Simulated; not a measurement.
Born–Oppenheimer molecular dynamics of a periodic cell of 25 atoms, Mg₁₂ClO₁₂ (surface MgO(111), adsorbate Cl). It goes on from the last frame of an earlier run, with new velocities.

These are results of DFT PBE-D3(BJ), scalar-relativistic, plane waves, PAW, not measurements. Settings: PAW set soft_1, cutoff 420 eV, k mesh 2x2x1, fermi-dirac smearing 0.02 eV, spin collinear.

* ensemble: NVT, Langevin thermostat
* time step: 1 fs
* steps asked: 170
* set temperature: 750 K
* friction: 0.01 /fs
* atoms held: 1 to 8
* seed: 853319

Frames 2 fs apart, positions in Å, forces in eV/Å.

Velocities at 0 fs (Å/ps):

```
Mg 0.00 0.00 0.00
O 0.00 0.00 0.00
Mg 0.00 0.00 0.00
O 0.00 0.00 0.00
Mg 0.00 0.00 0.00
O 0.00 0.00 0.00
Mg 0.00 0.00 0.00
O 0.00 0.00 0.00
Mg -3.27 0.43 9.41
O -8.57 1.85 -3.81
Mg -6.98 7.00 -8.88
O -5.21 -1.00 -0.64
Mg 1.56 2.04 3.98
O 6.46 4.59 0.90
Mg 2.57 -5.99 -1.25
O -0.62 -1.72 -0.77
Mg 6.54 1.85 -11.25
O -6.45 -10.79 -2.76
Mg -2.57 -5.11 -14.14
O 2.17 -0.39 4.37
Mg 3.62 -2.03 5.62
O 1.21 -0.99 2.77
Mg -10.14 -7.96 -0.85
O 9.53 -0.14 1.28
Cl 3.93 0.61 -1.99
```

```xyz
25
Lattice="6.0080 0.0000 0.0000 3.0040 5.2031 0.0000 0.0000 0.0000 19.1319" Properties=species:S:1:pos:R:3:forces:R:3 time_fs=0 energy_less_start_eV=0.000 T=750
Mg 0.000 0.000 1.000 0.18 -0.01 1.66
O 4.506 4.336 2.226 -0.03 0.01 -1.35
Mg 1.502 2.602 1.000 -0.05 -0.10 1.71
O 3.004 1.734 2.226 -0.03 -0.11 -1.80
Mg 3.004 0.000 1.000 -0.19 -0.02 1.63
O 7.510 4.336 2.226 -0.05 0.15 -1.50
Mg 4.506 2.602 1.000 0.02 0.14 1.58
O 6.008 1.734 2.226 -0.15 -0.06 -1.55
Mg 5.936 3.485 3.650 -0.12 0.38 -0.13
O 7.479 2.633 4.591 -0.57 -0.11 0.64
Mg 4.481 0.902 3.550 -0.01 -0.87 -0.09
O 6.011 0.023 4.697 -1.84 0.05 -0.02
Mg 2.976 3.418 3.619 -0.41 1.25 -0.57
O 4.366 2.570 4.545 1.61 -0.79 1.28
Mg 1.463 0.792 3.737 0.02 0.36 -0.86
O 5.945 5.245 4.688 1.72 -0.26 -0.04
Mg 2.998 1.770 5.961 -0.18 0.08 0.19
O 4.521 0.897 7.066 0.02 0.04 -0.04
Mg 4.387 4.324 7.463 0.40 -0.41 0.29
O 6.069 3.432 7.139 -0.08 -0.03 -0.77
Mg 5.940 1.793 5.930 0.86 0.10 0.61
O 1.541 0.902 6.893 -0.76 0.49 0.00
Mg 7.536 4.330 6.069 -0.31 -0.39 0.03
O 2.821 3.316 7.194 -0.02 0.22 -0.54
Cl 4.606 1.013 8.746 -0.04 -0.09 -0.37
25
Lattice="6.0080 0.0000 0.0000 3.0040 5.2031 0.0000 0.0000 0.0000 19.1319" Properties=species:S:1:pos:R:3:forces:R:3 time_fs=2 energy_less_start_eV=-0.021 T=732
Mg 0.000 0.000 1.000 0.18 -0.01 1.66
O 4.506 4.336 2.226 -0.04 0.01 -1.32
Mg 1.502 2.602 1.000 -0.05 -0.10 1.74
O 3.004 1.734 2.226 -0.04 -0.09 -1.73
Mg 3.004 0.000 1.000 -0.19 -0.03 1.61
O 7.510 4.336 2.226 -0.04 0.17 -1.54
Mg 4.506 2.602 1.000 0.03 0.15 1.57
O 6.008 1.734 2.226 -0.17 -0.07 -1.59
Mg 5.928 3.486 3.668 -0.06 0.39 -0.37
O 7.458 2.636 4.584 -0.20 -0.22 0.74
Mg 4.467 0.915 3.533 0.17 -0.97 0.03
O 5.998 0.023 4.696 -1.65 0.06 -0.07
Mg 2.979 3.423 3.626 -0.50 1.23 -0.58
O 4.381 2.577 4.550 1.28 -0.83 1.23
Mg 1.470 0.781 3.734 -0.25 0.46 -0.83
O 5.946 5.241 4.684 1.71 -0.15 0.01
Mg 3.009 1.774 5.938 -0.34 0.00 0.49
O 4.508 0.877 7.062 0.13 0.18 -0.01
Mg 4.382 4.313 7.434 0.68 -0.25 0.41
O 6.074 3.430 7.144 -0.17 -0.12 -0.75
Mg 5.947 1.791 5.941 0.75 -0.04 0.59
O 1.543 0.898 6.901 -0.62 0.66 -0.17
Mg 7.513 4.316 6.066 -0.09 -0.29 0.07
O 2.839 3.317 7.195 -0.43 -0.01 -0.76
Cl 4.615 1.015 8.742 -0.08 -0.11 -0.43
25
Lattice="6.0080 0.0000 0.0000 3.0040 5.2031 0.0000 0.0000 0.0000 19.1319" Properties=species:S:1:pos:R:3:forces:R:3 time_fs=4 energy_less_start_eV=-0.007 T=716
Mg 0.000 0.000 1.000 0.17 -0.01 1.67
O 4.506 4.336 2.226 -0.05 0.00 -1.29
Mg 1.502 2.602 1.000 -0.05 -0.10 1.76
O 3.004 1.734 2.226 -0.06 -0.05 -1.69
Mg 3.004 0.000 1.000 -0.19 -0.05 1.60
O 7.510 4.336 2.226 -0.03 0.19 -1.60
Mg 4.506 2.602 1.000 0.03 0.16 1.56
O 6.008 1.734 2.226 -0.19 -0.08 -1.64
Mg 5.919 3.486 3.685 0.01 0.39 -0.61
O 7.436 2.640 4.580 0.19 -0.35 0.80
Mg 4.453 0.926 3.518 0.35 -1.08 0.13
O 5.983 0.026 4.692 -1.46 0.04 -0.08
Mg 2.981 3.432 3.632 -0.57 1.17 -0.56
O 4.396 2.577 4.555 0.89 -0.79 1.18
Mg 1.474 0.772 3.730 -0.47 0.55 -0.80
O 5.947 5.232 4.675 1.65 0.04 0.11
Mg 3.018 1.777 5.920 -0.47 -0.10 0.72
O 4.491 0.860 7.062 0.26 0.27 -0.06
Mg 4.378 4.300 7.405 0.99 -0.04 0.51
O 6.080 3.428 7.146 -0.29 -0.20 -0.69
Mg 5.954 1.791 5.952 0.63 -0.20 0.55
O 1.544 0.894 6.909 -0.52 0.76 -0.31
Mg 7.493 4.300 6.064 0.13 -0.16 0.08
O 2.854 3.316 7.193 -0.84 -0.23 -0.92
Cl 4.626 1.015 8.738 -0.12 -0.13 -0.42
25
Lattice="6.0080 0.0000 0.0000 3.0040 5.2031 0.0000 0.0000 0.0000 19.1319" Properties=species:S:1:pos:R:3:forces:R:3 time_fs=6 energy_less_start_eV=0.049 T=710
Mg 0.000 0.000 1.000 0.17 -0.01 1.68
O 4.506 4.336 2.226 -0.07 -0.01 -1.27
Mg 1.502 2.602 1.000 -0.06 -0.09 1.78
O 3.004 1.734 2.226 -0.09 -0.02 -1.65
Mg 3.004 0.000 1.000 -0.19 -0.07 1.58
O 7.510 4.336 2.226 -0.03 0.19 -1.66
Mg 4.506 2.602 1.000 0.04 0.17 1.54
O 6.008 1.734 2.226 -0.21 -0.09 -1.69
Mg 5.908 3.485 3.700 0.09 0.40 -0.84
O 7.415 2.646 4.579 0.55 -0.50 0.83
Mg 4.437 0.934 3.504 0.52 -1.18 0.22
O 5.963 0.028 4.686 -1.22 0.03 -0.08
Mg 2.982 3.440 3.638 -0.62 1.10 -0.53
O 4.409 2.574 4.560 0.51 -0.74 1.12
Mg 1.476 0.766 3.724 -0.63 0.61 -0.73
O 5.952 5.223 4.666 1.50 0.24 0.19
Mg 3.027 1.780 5.906 -0.58 -0.18 0.90
O 4.470 0.841 7.061 0.43 0.37 -0.03
Mg 4.372 4.288 7.376 1.40 0.21 0.60
O 6.088 3.427 7.144 -0.46 -0.29 -0.60
Mg 5.961 1.790 5.962 0.51 -0.35 0.51
O 1.546 0.891 6.915 -0.46 0.83 -0.42
Mg 7.474 4.285 6.061 0.36 -0.02 0.06
O 2.871 3.316 7.190 -1.30 -0.49 -1.06
Cl 4.637 1.013 8.734 -0.16 -0.15 -0.47
25
Lattice="6.0080 0.0000 0.0000 3.0040 5.2031 0.0000 0.0000 0.0000 19.1319" Properties=species:S:1:pos:R:3:forces:R:3 time_fs=8 energy_less_start_eV=0.138 T=669
Mg 0.000 0.000 1.000 0.16 -0.01 1.68
O 4.506 4.336 2.226 -0.08 -0.02 -1.24
Mg 1.502 2.602 1.000 -0.06 -0.07 1.79
O 3.004 1.734 2.226 -0.13 0.02 -1.61
Mg 3.004 0.000 1.000 -0.19 -0.09 1.56
O 7.510 4.336 2.226 -0.02 0.20 -1.71
Mg 4.506 2.602 1.000 0.05 0.18 1.53
O 6.008 1.734 2.226 -0.22 -0.10 -1.72
Mg 5.899 3.482 3.713 0.13 0.44 -1.06
O 7.394 2.654 4.583 0.91 -0.69 0.83
Mg 4.418 0.939 3.490 0.72 -1.24 0.34
O 5.943 0.030 4.681 -0.96 0.02 -0.09
Mg 2.980 3.448 3.644 -0.61 1.02 -0.49
O 4.426 2.569 4.569 0.08 -0.66 1.03
Mg 1.476 0.760 3.718 -0.75 0.65 -0.62
O 5.960 5.215 4.657 1.29 0.43 0.24
Mg 3.034 1.782 5.894 -0.65 -0.27 1.04
O 4.450 0.824 7.062 0.58 0.45 -0.09
Mg 4.367 4.278 7.348 1.81 0.46 0.68
O 6.094 3.426 7.141 -0.65 -0.37 -0.47
Mg 5.967 1.790 5.971 0.38 -0.50 0.46
O 1.547 0.888 6.921 -0.42 0.88 -0.51
Mg 7.455 4.271 6.056 0.60 0.15 0.03
O 2.887 3.315 7.184 -1.77 -0.74 -1.15
Cl 4.647 1.011 8.728 -0.19 -0.15 -0.44
25
Lattice="6.0080 0.0000 0.0000 3.0040 5.2031 0.0000 0.0000 0.0000 19.1319" Properties=species:S:1:pos:R:3:forces:R:3 time_fs=10 energy_less_start_eV=0.231 T=699
Mg 0.000 0.000 1.000 0.15 -0.01 1.68
O 4.506 4.336 2.226 -0.10 -0.03 -1.19
Mg 1.502 2.602 1.000 -0.07 -0.06 1.80
O 3.004 1.734 2.226 -0.19 0.08 -1.58
Mg 3.004 0.000 1.000 -0.18 -0.11 1.54
O 7.510 4.336 2.226 -0.01 0.20 -1.76
Mg 4.506 2.602 1.000 0.05 0.19 1.51
O 6.008 1.734 2.226 -0.23 -0.10 -1.76
Mg 5.889 3.478 3.727 0.18 0.51 -1.25
O 7.376 2.663 4.587 1.26 -0.86 0.80
Mg 4.399 0.944 3.479 0.94 -1.28 0.44
O 5.922 0.038 4.672 -0.68 -0.04 -0.08
Mg 2.978 3.457 3.650 -0.58 0.94 -0.43
O 4.442 2.562 4.582 -0.34 -0.54 0.89
Mg 1.478 0.757 3.712 -0.86 0.67 -0.53
O 5.973 5.214 4.648 1.01 0.54 0.28
Mg 3.039 1.784 5.883 -0.69 -0.36 1.15
O 4.432 0.811 7.065 0.69 0.48 -0.16
Mg 4.369 4.268 7.317 2.05 0.65 0.72
O 6.099 3.424 7.133 -0.80 -0.46 -0.32
Mg 5.977 1.786 5.979 0.23 -0.60 0.40
O 1.548 0.885 6.923 -0.38 0.89 -0.57
Mg 7.439 4.259 6.054 0.82 0.32 -0.03
O 2.899 3.310 7.175 -2.08 -0.87 -1.18
Cl 4.657 1.010 8.720 -0.21 -0.16 -0.37
25
Lattice="6.0080 0.0000 0.0000 3.0040 5.2031 0.0000 0.0000 0.0000 19.1319" Properties=species:S:1:pos:R:3:forces:R:3 time_fs=12 energy_less_start_eV=0.330 T=659
Mg 0.000 0.000 1.000 0.13 -0.01 1.69
O 4.506 4.336 2.226 -0.11 -0.04 -1.15
Mg 1.502 2.602 1.000 -0.07 -0.04 1.80
O 3.004 1.734 2.226 -0.25 0.13 -1.55
Mg 3.004 0.000 1.000 -0.17 -0.13 1.51
O 7.510 4.336 2.226 0.00 0.19 -1.81
Mg 4.506 2.602 1.000 0.06 0.20 1.50
O 6.008 1.734 2.226 -0.24 -0.10 -1.78
Mg 5.880 3.478 3.740 0.24 0.52 -1.42
O 7.361 2.672 4.595 1.56 -1.02 0.73
Mg 4.378 0.946 3.469 1.22 -1.25 0.55
O 5.903 0.046 4.664 -0.41 -0.10 -0.07
Mg 2.977 3.467 3.654 -0.57 0.86 -0.38
O 4.457 2.559 4.599 -0.72 -0.48 0.73
Mg 1.481 0.755 3.705 -0.96 0.69 -0.45
O 5.993 5.214 4.638 0.68 0.64 0.31
Mg 3.041 1.787 5.875 -0.67 -0.45 1.22
O 4.415 0.797 7.070 0.76 0.51 -0.27
Mg 4.373 4.256 7.290 2.12 0.77 0.74
O 6.103 3.421 7.124 -0.92 -0.59 -0.16
Mg 5.989 1.777 5.986 0.06 -0.63 0.34
O 1.547 0.880 6.924 -0.33 0.86 -0.59
Mg 7.423 4.247 6.051 1.04 0.49 -0.10
O 2.906 3.303 7.167 -2.24 -0.89 -1.16
Cl 4.669 1.006 8.712 -0.21 -0.15 -0.24
25
Lattice="6.0080 0.0000 0.0000 3.0040 5.2031 0.0000 0.0000 0.0000 19.1319" Properties=species:S:1:pos:R:3:forces:R:3 time_fs=14 energy_less_start_eV=0.402 T=621
Mg 0.000 0.000 1.000 0.11 -0.01 1.68
O 4.506 4.336 2.226 -0.11 -0.04 -1.09
Mg 1.502 2.602 1.000 -0.07 -0.03 1.79
O 3.004 1.734 2.226 -0.31 0.18 -1.52
Mg 3.004 0.000 1.000 -0.16 -0.14 1.47
O 7.510 4.336 2.226 0.01 0.18 -1.84
Mg 4.506 2.602 1.000 0.06 0.19 1.48
O 6.008 1.734 2.226 -0.24 -0.10 -1.80
Mg 5.871 3.479 3.752 0.27 0.54 -1.53
O 7.347 2.680 4.603 1.81 -1.16 0.63
Mg 4.361 0.945 3.462 1.46 -1.16 0.63
O 5.888 0.053 4.656 -0.15 -0.16 -0.07
Mg 2.975 3.476 3.655 -0.55 0.78 -0.31
O 4.468 2.555 4.616 -1.00 -0.40 0.57
Mg 1.484 0.756 3.699 -0.98 0.67 -0.35
O 6.017 5.217 4.632 0.26 0.68 0.31
Mg 3.039 1.786 5.870 -0.61 -0.54 1.22
O 4.400 0.782 7.072 0.82 0.53 -0.33
Mg 4.381 4.244 7.262 1.96 0.79 0.73
O 6.103 3.417 7.116 -0.97 -0.71 -0.02
Mg 6.003 1.767 5.990 -0.13 -0.63 0.28
O 1.546 0.877 6.924 -0.29 0.79 -0.58
Mg 7.410 4.235 6.046 1.21 0.65 -0.16
O 2.907 3.292 7.153 -2.17 -0.75 -1.06
Cl 4.679 1.005 8.702 -0.22 -0.15 -0.15
25
Lattice="6.0080 0.0000 0.0000 3.0040 5.2031 0.0000 0.0000 0.0000 19.1319" Properties=species:S:1:pos:R:3:forces:R:3 time_fs=16 energy_less_start_eV=0.459 T=592
Mg 0.000 0.000 1.000 0.10 -0.01 1.67
O 4.506 4.336 2.226 -0.11 -0.04 -1.04
Mg 1.502 2.602 1.000 -0.08 -0.02 1.78
O 3.004 1.734 2.226 -0.37 0.22 -1.49
Mg 3.004 0.000 1.000 -0.15 -0.15 1.44
O 7.510 4.336 2.226 0.00 0.17 -1.87
Mg 4.506 2.602 1.000 0.07 0.19 1.46
O 6.008 1.734 2.226 -0.24 -0.09 -1.80
Mg 5.865 3.480 3.760 0.20 0.50 -1.56
O 7.336 2.687 4.612 1.97 -1.30 0.51
Mg 4.348 0.945 3.457 1.68 -1.07 0.69
O 5.869 0.059 4.647 0.13 -0.20 -0.05
Mg 2.970 3.483 3.654 -0.51 0.70 -0.24
O 4.471 2.548 4.635 -1.09 -0.23 0.35
Mg 1.486 0.758 3.692 -1.01 0.64 -0.26
O 6.040 5.221 4.629 -0.16 0.66 0.29
Mg 3.035 1.785 5.867 -0.55 -0.66 1.18
O 4.386 0.768 7.071 0.88 0.53 -0.29
Mg 4.391 4.233 7.235 1.65 0.78 0.72
O 6.100 3.411 7.109 -0.91 -0.80 0.07
Mg 6.017 1.757 5.995 -0.34 -0.62 0.21
O 1.544 0.875 6.924 -0.25 0.67 -0.56
Mg 7.398 4.222 6.037 1.33 0.79 -0.13
O 2.906 3.277 7.139 -2.01 -0.49 -0.94
Cl 4.689 1.004 8.691 -0.23 -0.16 -0.13
```

Of the whole run (170 fs, mean temperature of the second half 790 K): A run of 0.17 ps of so small a system gives no equilibrium averages. Limits of this set-up: coarse k mesh, thin slab, slab without dipole correction, a typed lattice constant that wasn't relaxed here.

Time of the run: 42 min on 4 threads of Arm Neoverse V1 (shared host), peak memory 1.8 GiB.
